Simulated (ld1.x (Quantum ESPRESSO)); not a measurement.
**An ultrasoft potential for terbium, from input to tests**

Aim: build the potential from the settings below, then test how well it stands in for the atom: other configurations, scattering, ghost states and the plane-wave cutoff that it needs.

The numbers are computed with ld1.x (Quantum ESPRESSO) 7.5 (PBE, scalar-relativistic, spin-unpolarised reference atom).

## 1. The atom and the settings

Typed settings, in words:

```json
{
 "element": "terbium (Tb, Z = 65)",
 "type": "ultrasoft",
 "frozen core": "[Kr] 4d10",
 "valence charge": "19",
 "reference configuration": "4f9 5s2 5p6 5d0 6s1 6p0 (charge +1)",
 "partial waves": "5s (bound): rcut 1.95, rcutus 2.65 bohr; 6s (bound): rcut 1.95, rcutus 2.65 bohr; 5p (bound): rcut 2.05, rcutus 2.45 bohr; 6p (bound, empty): rcut 2.05, rcutus 2.45 bohr; 5d (bound, empty): rcut 3.25, rcutus 4.25 bohr; 5d channel at 0.75 Ry: rcut 3.25, rcutus 4.25 bohr; 4f (bound): rcut 1.00, rcutus 1.10 bohr; 4f channel at 1.1 Ry: rcut 1.00, rcutus 1.10 bohr",
 "local potential": "all-electron potential smoothed inside 1.70 bohr (lloc = -1)",
 "core correction": "a·sin(br)/r model core inside 0.80 bohr",
 "augmentation charge": "PSQ, inside the norm-conserving radii"
}
```

The outer shells as boxes (Hund's rule for the drawing; the calculation is spin-unpolarised):

```
[Kr] core
4d [↑↓][↑↓][↑↓][↑↓][↑↓]
4f [↑↓][↑↓][↑ ][↑ ][↑ ][↑ ][↑ ]
5s [↑↓]
5p [↑↓][↑↓][↑↓]
5d [  ][  ][  ][  ][  ]
6s [↑ ]
6p [  ][  ][  ]
```

## 2. The generation run

Input file Tb.in:

```
 &input
   title='Tb', zed=65., rel=1, dft='PBE', iswitch=3,
   config='[Xe] 4f9 5d0 6s1 6p0',
   nld=4, rlderiv=4.60, eminld=-6.0, emaxld=5.0, deld=0.02
 /
 &inputp
   pseudotype=3, tm=.true., lloc=-1, rcloc=1.70,
   nlcc=.true., rcore=0.80,
   which_augfun='PSQ', rmatch_augfun_nc=.true.,
   file_pseudopw='Tb.UPF', file_wfcaegen='ae.wfc', file_wfcncgen='nc.wfc', file_beta='beta', file_chi='chi', file_wfcusgen='us.wfc'
 /
8
5S  1  0   2.00   0.00  1.95  2.65  0.0
6S  2  0   1.00   0.00  1.95  2.65  0.0
5P  2  1   6.00   0.00  2.05  2.45  0.0
6P  3  1   0.00   0.00  2.05  2.45  0.0
5D  3  2   0.00   0.00  3.25  4.25  0.0
5D  3  2   0.00   0.75  3.25  4.25  0.0
4F  4  3   9.00   0.00  1.00  1.10  0.0
4F  4  3   0.00   1.10  1.00  1.10  0.0
 &test
   configts(1)='4f9 5s2 5p6 5d0 6s1 6p0'
 /
```

On the command line:

```bash
$ ld1.x < Tb.in > Tb.out
```

Output in Tb.out (without the banner and most projector matrices):

```text
     Program LD1 v.7.5
     --------------------------- All-electron run ----------------------------

     Tb
     scalar relativistic calculation

     atomic number is 65.00
     dft =PBE   lsd =0 sic =0 latt =0  beta=0.20 tr2=1.0E-14
     Exchange-correlation= PBE
                           (   1   4   3   4   0   0   0)
     mesh =1263 r(mesh) =  99.54529 a.u. xmin = -7.00 dx = 0.01250
     1 Ry =  13.60569312 eV, c = 137.03599908

     n l     nl                  e(Ry)          e(Ha)          e(eV)
     1 0     1S 1( 2.00)     -3812.2747     -1906.1374    -51868.6402
     2 0     2S 1( 2.00)      -632.3376      -316.1688     -8603.3907
     2 1     2P 1( 6.00)      -561.8954      -280.9477     -7644.9768
     3 0     3S 1( 2.00)      -140.6092       -70.3046     -1913.0856
     3 1     3P 1( 6.00)      -118.8893       -59.4447     -1617.5719
     4 0     4S 1( 2.00)       -28.2206       -14.1103      -383.9615
     4 1     4P 1( 6.00)       -21.0719       -10.5359      -286.6977
     3 2     3D 1(10.00)       -90.6086       -45.3043     -1232.7933
     5 0     5S 1( 2.00)        -3.9616        -1.9808       -53.8999
     5 1     5P 1( 6.00)        -2.2953        -1.1477       -31.2295
     4 2     4D 1(10.00)       -11.2643        -5.6321      -153.2584
     4 3     4F 1( 9.00)        -0.6895        -0.3447        -9.3805
     5 2     5D 1( 0.00)        -0.5113        -0.2557        -6.9569
     6 0     6S 1( 1.00)        -0.6423        -0.3211        -8.7389
     6 1     6P 1( 0.00)        -0.3968        -0.1984        -5.3983

     final scf error:  7.2E-15 reached in  36 iterations

     Etot =  -23417.437082 Ry,  -11708.718541 Ha, -318610.462666 eV

     Ekin =   25206.524137 Ry,   12603.262069 Ha,  342952.232110 eV
     Encl =  -57201.771367 Ry,  -28600.885684 Ha, -778269.747316 eV
     Eh   =    9089.275692 Ry,    4544.637846 Ha,  123665.895782 eV
     Exc  =    -511.465544 Ry,    -255.732772 Ha,   -6958.843241 eV

     normalization and overlap integrals

     s(1S/1S) =  1.000000  <r> =   0.0215  <r2> =    0.0006  r(max) =   0.0136
     s(2S/2S) =  1.000000  <r> =   0.0915  <r2> =    0.0099  r(max) =   0.0772
     s(2P/2P) =  1.000000  <r> =   0.0809  <r2> =    0.0080  r(max) =   0.0632
     s(3S/3S) =  1.000000  <r> =   0.2393  <r2> =    0.0655  r(max) =   0.2205
     s(3P/3P) =  1.000000  <r> =   0.2381  <r2> =    0.0657  r(max) =   0.2150
     s(4S/4S) =  1.000000  <r> =   0.5415  <r2> =    0.3309  r(max) =   0.5031
     s(4P/4P) =  1.000000  <r> =   0.5737  <r2> =    0.3744  r(max) =   0.5289
     s(3D/3D) =  1.000000  <r> =   0.2165  <r2> =    0.0551  r(max) =   0.1761
     s(5S/5S) =  1.000000  <r> =   1.3264  <r2> =    1.9816  r(max) =   1.1772
     s(5P/5P) =  1.000000  <r> =   1.5692  <r2> =    2.8039  r(max) =   1.3507
     s(4D/4D) =  1.000000  <r> =   0.6238  <r2> =    0.4518  r(max) =   0.5491
     s(4F/4F) =  1.000000  <r> =   0.9024  <r2> =    1.1244  r(max) =   0.5561
     s(5D/5D) =  1.000000  <r> =   2.8017  <r2> =    9.4904  r(max) =   2.0403
     s(6S/6S) =  1.000000  <r> =   3.7629  <r2> =   15.9404  r(max) =   3.2809
     s(6P/6P) =  1.000000  <r> =   4.8689  <r2> =   26.6878  r(max) =   4.2657

     ------------------------ End of All-electron run ------------------------

     --------------------- Generating US pseudopotential ---------------------

      Generating local potential from pseudized AE potential:
      Matching radius rcloc =   1.7000

      Local pseudo, rcloc= 1.691 Estimated cut-off energy=     8.55 Ry

      Computing core charge for nlcc:

       r > 0.81 : true rho core
       r < 0.81 : rho core = a sin(br)/r    a=  41.99  b=   3.27

      Integrated core pseudo-charge :  13.86
      Wfc-us  5S rcutus= 2.653  Estimated cut-off energy=     8.25 Ry
      Wfc-us  6S rcutus= 2.653  Estimated cut-off energy=    16.88 Ry
      Wfc-us  5P rcutus= 2.461  Estimated cut-off energy=    14.05 Ry
      Wfc-us  6P rcutus= 2.461  Estimated cut-off energy=    26.03 Ry
      Wfc-us  5D rcutus= 4.266  Estimated cut-off energy=     6.50 Ry
      Wfc-us  5D rcutus= 4.266  Estimated cut-off energy=     6.44 Ry
      Wfc-us  4F rcutus= 1.106  Estimated cut-off energy=   128.67 Ry
      Wfc-us  4F rcutus= 1.106  Estimated cut-off energy=   150.78 Ry

      Problem with multipole  5  2:  5  2 l3=  4      0.0000120

     Q pseudized with Bessel functions
     Expected ecutrho=     641.7292 due to l1=  3   l2=  3

     ------------------- End of pseudopotential generation -------------------

     [... the all-electron block is printed once more ...]


     Computing logarithmic derivative in   4.62688
     Computing logarithmic derivative in   4.62688
     Computing the partial wave expansion
     R is outside the sphere for l=    0 j= 0.00
     R is outside the sphere for l=    0 j= 0.00
     R is outside the sphere for l=    1 j= 0.00
     R is outside the sphere for l=    1 j= 0.00
     R is outside the sphere for l=    2 j= 0.00
     R is outside the sphere for l=    2 j= 0.00
     R is outside the sphere for l=    3 j= 0.00
     R is outside the sphere for l=    3 j= 0.00

     ---------------------- Testing the pseudopotential ----------------------

     Tb
     scalar relativistic calculation

     atomic number is 65.00   valence charge is 19.00
     dft =PBE   lsd =0 sic =0 latt =0  beta=0.20 tr2=1.0E-14
     mesh =1263 r(mesh) =  99.54529 xmin = -7.00 dx = 0.01250

     n l     nl             e AE (Ry)        e PS (Ry)    De AE-PS (Ry)
     4 3     4F   1( 9.00)       -0.68946       -0.68944       -0.00002
     1 0     5S   1( 2.00)       -3.96157       -3.96155       -0.00002
     2 1     5P   1( 6.00)       -2.29533       -2.29531       -0.00002
     3 2     5D   1( 0.00)       -0.51132       -0.51132       -0.00001
     2 0     6S   1( 1.00)       -0.64230       -0.64229       -0.00000
     3 1     6P   1( 0.00)       -0.39677       -0.39676       -0.00000

     eps = 1.1E-15  iter =  6

     Etot =  -23417.437082 Ry,  -11708.718541 Ha, -318610.462666 eV
     Etotps =  -301.575527 Ry,    -150.787763 Ha,   -4103.144072 eV

     Ekin =     115.067980 Ry,      57.533990 Ha,    1565.579617 eV
     Encl =    -601.277745 Ry,    -300.638872 Ha,   -8180.800479 eV
     Ehrt =     242.425087 Ry,     121.212544 Ha,    3298.361343 eV
     Ecxc =     -74.600138 Ry,     -37.300069 Ha,   -1014.986580 eV
     (Ecc =     -35.824029 Ry,     -17.912015 Ha,    -487.410747 eV)
     Epseu=      16.809289 Ry,       8.404644 Ha,     228.702027 eV

     ---------------------- End of pseudopotential test ----------------------
```

Run time: 2.1 s. Hardware: 1 thread of Neoverse-V1, shared host. (Generation and the later configuration tests together.)

All-electron and pseudo partial waves u(r) = r·R(r), from the program's wave files:

```
r (bohr)    6p AE    6p PS
   0.213  -0.0694  -0.0484
   0.425   0.1311  -0.1720
   0.638   0.0314  -0.3197
   0.850  -0.1328  -0.4302
   1.062  -0.2208  -0.4631
   1.275  -0.2269  -0.4100
   1.488  -0.1769  -0.2942
   1.700  -0.0971  -0.1548
   1.912  -0.0052  -0.0239
   2.125   0.0880   0.0854
   2.338   0.1756   0.1756
   2.550   0.2537   0.2537
   2.762   0.3213   0.3213
   2.975   0.3782   0.3782
   3.188   0.4243   0.4243
   3.400   0.4600   0.4600
   3.613   0.4863   0.4863
   3.825   0.5038   0.5038
   4.038   0.5135   0.5135
   4.250   0.5164   0.5164
   4.462   0.5134   0.5134
   4.675   0.5055   0.5055
   4.888   0.4936   0.4936
   5.100   0.4787   0.4787
   5.313   0.4612   0.4612
   5.525   0.4420   0.4420
```

## 3. Testing the new file in other configurations

Input file Tb.test.in:

```
 &input
   title='Tb', zed=65., rel=1, dft='PBE', iswitch=2,
   config='[Xe] 4f9 5d0 6s1 6p0'
 /
 &test
   file_pseudo='Tb.UPF', nconf=8,
   configts(1)='4f9 5s2 5p6 5d0 6s1 6p0',
   configts(2)='4f9 5s2 5p6 5d0 6s2 6p0',
   configts(3)='4f9 5s2 5p6 5d0 6s0 6p0',
   configts(4)='4f8 5s2 5p6 5d0 6s0 6p0',
   configts(5)='4f8 5s2 5p6 5d1 6s1 6p0',
   configts(6)='4f9 5s2 5p6 5d1 6s0 6p0',
   configts(7)='4f9 5s2 5p6 5d0 6s1 6p1',
   configts(8)='4f9 5s2 5p6 5d1 6s1 6p0'
 /
```

On the command line:

```bash
$ ld1.x < Tb.test.in > Tb.test.out
```

Tb.test.out, the pseudopotential blocks:

```text
     ---------------------- Testing the pseudopotential ----------------------

     Tb
     scalar relativistic calculation

     atomic number is 65.00   valence charge is 19.00
     dft =PBE   lsd =0 sic =0 latt =0  beta=0.20 tr2=1.0E-14
     mesh =1263 r(mesh) =  99.54529 xmin = -7.00 dx = 0.01250

     n l     nl             e AE (Ry)        e PS (Ry)    De AE-PS (Ry)
     4 3     4F   1( 9.00)       -0.68946       -0.68944       -0.00002
     1 0     5S   1( 2.00)       -3.96157       -3.96155       -0.00002
     2 1     5P   1( 6.00)       -2.29533       -2.29531       -0.00002
     3 2     5D   1( 0.00)       -0.51132       -0.51132       -0.00001
     2 0     6S   1( 1.00)       -0.64230       -0.64229       -0.00000
     3 1     6P   1( 0.00)       -0.39677       -0.39676       -0.00000

     eps = 1.1E-15  iter =  6

     Etot =  -23417.437082 Ry,  -11708.718541 Ha, -318610.462666 eV
     Etotps =  -301.575527 Ry,    -150.787763 Ha,   -4103.144072 eV

     Ekin =     115.067980 Ry,      57.533990 Ha,    1565.579617 eV
     Encl =    -601.277745 Ry,    -300.638872 Ha,   -8180.800479 eV
     Ehrt =     242.425087 Ry,     121.212544 Ha,    3298.361343 eV
     Ecxc =     -74.600138 Ry,     -37.300069 Ha,   -1014.986580 eV
     (Ecc =     -35.824029 Ry,     -17.912015 Ha,    -487.410747 eV)
     Epseu=      16.809289 Ry,       8.404644 Ha,     228.702027 eV

     ---------------------- End of pseudopotential test ----------------------

     ---------------------- Testing the pseudopotential ----------------------

     Tb
     [...]
     n l     nl             e AE (Ry)        e PS (Ry)    De AE-PS (Ry)
     4 3     4F   1( 9.00)       -0.22265       -0.22236       -0.00028
     1 0     5S   1( 2.00)       -3.48997       -3.49059        0.00062
     2 1     5P   1( 6.00)       -1.82491       -1.82525        0.00033
     3 2     5D   1( 0.00)       -0.09556       -0.09612        0.00056
     2 0     6S   1( 2.00)       -0.27228       -0.27244        0.00016
     3 1     6P   1( 0.00)       -0.08613       -0.08611       -0.00002

     eps = 6.0E-15  iter = 16

     Etot =  -23417.890058 Ry,  -11708.945029 Ha, -318616.625721 eV
     Etotps =  -302.028785 Ry,    -151.014393 Ha,   -4109.310964 eV
     dEtot_ae =      -0.452976 Ry
     dEtot_ps =      -0.453258 Ry,   Delta E=       0.000282 Ry

     [...]
     ---------------------- End of pseudopotential test ----------------------

     ---------------------- Testing the pseudopotential ----------------------

     Tb
     [...]
     n l     nl             e AE (Ry)        e PS (Ry)    De AE-PS (Ry)
     4 3     4F   1( 9.00)       -1.23653       -1.23635       -0.00018
     1 0     5S   1( 2.00)       -4.51437       -4.51425       -0.00012
     2 1     5P   1( 6.00)       -2.84375       -2.84423        0.00049
     3 2     5D   1( 0.00)       -0.99868       -0.99826       -0.00043
     2 0     6S   1( 0.00)       -1.05344       -1.05356        0.00012
     3 1     6P   1( 0.00)       -0.73916       -0.73968        0.00052

     eps = 4.9E-15  iter = 16

     Etot =  -23416.590081 Ry,  -11708.295041 Ha, -318598.938634 eV
     Etotps =  -300.728229 Ry,    -150.364114 Ha,   -4091.615991 eV
     dEtot_ae =       0.847001 Ry
     dEtot_ps =       0.847298 Ry,   Delta E=      -0.000298 Ry

     [...]
     ---------------------- End of pseudopotential test ----------------------
```

5 tests gave no usable energy difference (4f8 5s2 5p6 5d0 6s0 6p0; 4f8 5s2 5p6 5d1 6s1 6p0; 4f9 5s2 5p6 5d1 6s0 6p0; 4f9 5s2 5p6 5d0 6s1 6p1; others); the test run stopped with "negative rho".

Energies count from the reference configuration 4f9 5s2 5p6 5d0 6s1 6p0; the error is all-electron less pseudo.

```tsv
valence configuration	charge	ΔE all-electron (eV)	error AE − PS (meV)
4f9 5s2 5p6 5d0 6s2 6p0	0	-6.163	+3.8
4f9 5s2 5p6 5d0 6s0 6p0	+2	11.524	-4.1
```

## 4. Scattering by logarithmic derivatives

Taken from the files of the generation run. The phase is arctan(r·u′/u) with u = r·R, unwrapped, with energies in Ry. A pole is an energy at which the radial function vanishes at the test radius. The pseudo phase is shifted by a multiple of π to meet the all-electron one at the reference energy. Levels narrower than the energy grid can be missing from the poles. Left out: s, p, where the overlap operator is not positive , so their phases aren't trusted. The last column is the largest difference on the grid between −1 and +1 Ry.

```tsv
channel	radius (bohr)	reference (Ry)	poles AE	poles PS	window around the reference with phases within 0.05 rad (Ry)	largest difference near zero (rad)
d	4.63	-0.51	-0.40, 1.39, 4.45	-0.40, 1.36, 3.56	below 1.9	0.024
f	4.63	-0.69	-0.69, 1.00, 3.23	-0.69, 1.00, 3.23	the whole range	0.000
```

Phases (rad) along the scan:

```
E (Ry)    d AE    d PS     f AE     f PS
 -6.00   1.480   1.480    1.482    1.482
 -5.48   1.475   1.475    1.478    1.478
 -4.96   1.470   1.470    1.473    1.473
 -4.44   1.463   1.463    1.468    1.468
 -3.92   1.456   1.456    1.461    1.461
 -3.40   1.446   1.446    1.452    1.452
 -2.88   1.434   1.433    1.442    1.442
 -2.36   1.416   1.416    1.428    1.428
 -1.84   1.390   1.389    1.409    1.409
 -1.32   1.342   1.340    1.379    1.379
 -0.80   1.170   1.167    1.319    1.319
 -0.28  -1.725  -1.728   -1.950   -1.950
  0.24  -2.478  -2.502   -3.171   -3.171
  0.76  -4.471  -4.471   -4.603   -4.603
  1.28  -4.688  -4.694   -4.809   -4.809
  1.80  -4.793  -4.826   -5.234   -5.233
  2.32  -4.961  -5.678   -7.582   -7.582
  2.84  -6.818  -7.709   -7.793   -7.793
  3.36  -7.687  -7.828   -7.872   -7.872
  3.88  -7.797  -7.889   -7.948   -7.948
  4.40  -7.850  -7.955   -8.150   -8.147
  4.92  -7.893  -8.118  -10.513  -10.500
```

## 5. Cutoff and ghost test in a Bessel basis

A separate test, outside the generator: the pseudo-atom's Hamiltonian at the reference potential is diagonalised in spherical Bessel functions j_l(qr) that vanish at 20 bohr, with q² up to the cutoff.

No cutoffs are read. The overlap operator is not positive in s, p (lowest eigenvalue -0.130), so the test is not defined there. The ghost test is not conclusive.

## 6. What came out

```
                                                quantity                                                     value
                                                 cutoffs                                            not determined
                                            bound ghosts                                            not determined
                            largest test error (AE − PS)  -4.1 meV, for 4f9 5s2 5p6 5d0 6s0 6p0 (5 tests unsolved)
largest phase difference near zero energy, channels read                                                 0.024 rad
         lowest eigenvalue of the overlap (Bessel basis)                                                -0.130 (p)
               density cutoff estimated by the generator                                                    642 Ry
```

What this shows: The overlap operator is not positive definite in s, p, so a plane-wave run would break down once the basis is large enough. By total energies transferability is very good where solved: the largest error is 4.1 meV on 11.5 eV, for 4f9 5s2 5p6 5d0 6s0 6p0. The test run broke off, so later configurations gave nothing; the verdict rests on few tests. No cutoffs are read. Ghosts could not be judged. Near zero energy the phases of the channels with partial waves that could be evaluated agree within 0.024 rad. These are tests on the free atom; a crystal test is still owed.
